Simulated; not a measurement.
**BaMg2Sb2 (partly substituted structure, charge +1): how the settings move a single-point run**

How sensitive is a single-point run of BaMg2Sb2 (partly substituted structure, charge +1) to its settings? A reference run comes first, then four runs with altered input.

Method: reference: DFT PBEsol, plane waves, PAW, scalar-relativistic, collinear spin.

### 1 The structure to begin with

The structure is triclinic, space group P1 (No. 1). Conventional cell: a = 4.764 Å, b = 4.895 Å, c = 7.892 Å, α = 87.73°, β = 88.99°, γ = 61.39°. Sb (site symmetry 1) has 3 Mg at 2.60 to 2.89 Å as nearest neighbours. Around Sb (site symmetry 1) lie 4 Mg at 2.70 to 3.10 Å. Mg (site symmetry 1) is surrounded by 4 Sb at 2.70 to 3.10 Å. Mg (site symmetry 1) has 3 Sb at 2.60 to 2.89 Å as nearest neighbours. Ba (site symmetry 1) is surrounded by 6 Sb at 3.32 to 3.74 Å and 1 Mg at 3.56 Å.

Coordinates:

```cif
data_structure
_symmetry_space_group_name_H-M 'P1'
_symmetry_Int_Tables_number 1
_cell_length_a 4.7636
_cell_length_b 4.8954
_cell_length_c 7.8924
_cell_angle_alpha 87.726
_cell_angle_beta 88.993
_cell_angle_gamma 61.389
_cell_volume 161.45
loop_
_atom_site_label
_atom_site_type_symbol
_atom_site_symmetry_multiplicity
_atom_site_Wyckoff_symbol
_atom_site_fract_x
_atom_site_fract_y
_atom_site_fract_z
_atom_site_occupancy
Sb1 Sb 1 a 0.34581 0.34340 0.29923 1
Sb2 Sb 1 a 0.66910 0.63804 0.73071 1
Mg1 Mg 1 a 0.29171 0.28985 0.65010 1
Mg2 Mg 1 a 0.60993 0.74885 0.37158 1
Ba1 Ba 1 a 0.98798 0.02353 0.99784 1
```

### 2 Baseline

Contents of input.yaml:

```yaml
crystal:
  lattice:
    - [2.362977, 4.286336, -0.094746]
    - [-2.400363, 4.307921, -0.053105]
    - [-0.07043, -0.144377, 7.890789]
  atoms:
    - { symbol: Sb, position: [0.310782, 0.345814, 0.299225] }
    - { symbol: Sb, position: [0.692859, 0.669103, 0.730709] }
    - { symbol: Mg, position: [0.418432, 0.291715, 0.650102] }
    - { symbol: Mg, position: [0.641223, 0.609932, 0.371576] }
    - { symbol: Ba, position: [0.988488, 0.987984, 0.997836] }
kpoints:
  mp_grid: { grid: [4, 4, 3], shift: [0.0, 0.5, 0.0] }
magnetization:
  spin_polarized: true
scf:
  occupations: { method: fermi_dirac, width: 0.0392 }
hamiltonian:
  pseudopotentials: { kind: paw }
  xc: pbesol
basis:
  ecutwfc: 420
total_charge: 1.0
output:
  forces: true
  stress: true
  eigenvalues: true
```

Command:

```sh
dft run input.yaml --threads 1 --pin off --max-ram 2560MiB --backend cpu --events-out ev --progress --plain --runs-dir out
```

### 3 The same system, input altered

Edit input.yaml of step 2 so:

```diff
@@ -12,3 +12,3 @@
 kpoints:
-  mp_grid: { grid: [4, 4, 3], shift: [0.0, 0.5, 0.0] }
+  mp_grid: { grid: [1, 1, 1], shift: [0.0, 0.5, 0.0] }
 magnetization:
```

### 5 Changing settings: ecutwfc 22.0 Ry

Edit input.yaml of step 2 so:

```diff
@@ -21,3 +21,3 @@
 basis:
-  ecutwfc: 420
+  ecutwfc: "22.0 Ry"
 total_charge: 1.0
```

### 6 Changed: mp_grid.shift [0.5, 0.5, 0.5], mixing.algorithm anderson, mixing.beta 0.3, mixing.ndim 8

Edit input.yaml of step 2 so:

```diff
@@ -12,3 +12,3 @@
 kpoints:
-  mp_grid: { grid: [4, 4, 3], shift: [0.0, 0.5, 0.0] }
+  mp_grid: { grid: [4, 4, 3], shift: [0.5, 0.5, 0.5] }
 magnetization:
@@ -17,2 +17,3 @@
   occupations: { method: fermi_dirac, width: 0.0392 }
+  mixing: { algorithm: anderson, beta: 0.3, ndim: 8 }
 hamiltonian:
```

### 7 Changed: occupations.method tetrahedron, dr2_threshold 1.0e-08, width left out

Edit input.yaml of step 2 so:

```diff
@@ -16,3 +16,4 @@
 scf:
-  occupations: { method: fermi_dirac, width: 0.0392 }
+  occupations: { method: tetrahedron }
+  convergence: { dr2_threshold: 1.0e-08 }
 hamiltonian:
```

(Steps that only read results are left out.)

What does the calculation give? Wanted: for each run, ending; energy change; pressure; gap; abs. moment; force.

The runs gave:

| run | ending | energy change | pressure (GPa) | gap (eV) | abs. moment (μB) | force (eV/Å) | cycles | time |
| --- | --- | --- | --- | --- | --- | --- | --- | --- |
| reference | converged | 0 | 3.8 | 0.00 | 0.00 | 1.65 | 13 | 21 s |
| 1: mp_grid.grid [1, 1, 1] | converged | -248.4 meV/atom | 3.3 | - | 1.04 | 2.30 | 15 | 2.9 s |
| 2: ecutwfc 22.0 Ry | converged | +50.1 meV/atom | 3.8 | 0.00 | 0.00 | 1.66 | 13 | 14 s |
| 3: mp_grid.shift [0.5, 0.5, 0.5], mixing.algorithm anderson, mixing.beta 0.3, mixing.ndim 8 | converged | -8.7 meV/atom | 3.7 | 0.00 | 0.00 | 1.64 | 16 | 23 s |
| 4: occupations.method tetrahedron, dr2_threshold 1.0e-08, width left out | converged | -0.7 meV/atom (σ→0) | 3.8 | 0.00 | 0.00 | 1.65 | 14 | 23 s |

Residual by cycle in the longest SCF loop of each run; runs are numbered as in the table. The quantity is the density residual dr2, in eV.

```csv
cycle,reference,run 1,run 2,run 3,run 4
1,3.1,3.3,3.03,3.09,3.11
2,2.02,1.61,2.01,2.02,2.03
4,0.158,0.558,0.149,0.236,0.156
5,0.0862,0.248,0.0807,0.158,0.0841
6,0.0159,0.0408,0.0159,0.06,0.0191
8,2.2e-4,0.00551,2.2e-4,0.00267,2.7e-4
9,9.6e-5,0.00148,9.5e-5,0.00204,5.8e-5
11,6.1e-6,1.6e-5,5.6e-6,1.5e-4,7.6e-6
12,2.4e-7,1.5e-6,2.8e-7,3.2e-5,9.7e-7
13,1.8e-8,1.9e-7,1.8e-8,5.5e-6,1.1e-7
15,-,2.5e-9,-,2.0e-7,-
16,-,-,-,2.2e-8,-
```

**Reading.** Run 2 ran under the cutoff that the potentials recommend, as the log warns, so basis error is mixed into its values. Of the variants the dearest is «occupations.method tetrahedron, dr2_threshold 1.0e-08, width left out» (23 s), the cheapest «mp_grid.grid [1, 1, 1]» (2.9 s), on a shared host.

The reference has limits of its own: it ends with small moments or none, though an odd electron count or open d shells could carry moments; its mesh is coarse for a cell with so small a gap or none; the charged cell sits in a uniform background, which enters energy and pressure; the cell is far from equilibrium (4 GPa, forces up to 1.7 eV/Å), so its values aren't those of the relaxed material; the structure is made up and not relaxed.

Cost: 5 timed runs behind this (inputs of 5 atoms) took 2.9 to 23 s of wall time each (median 21 s), on one thread (processor not recorded). The program was a development build.
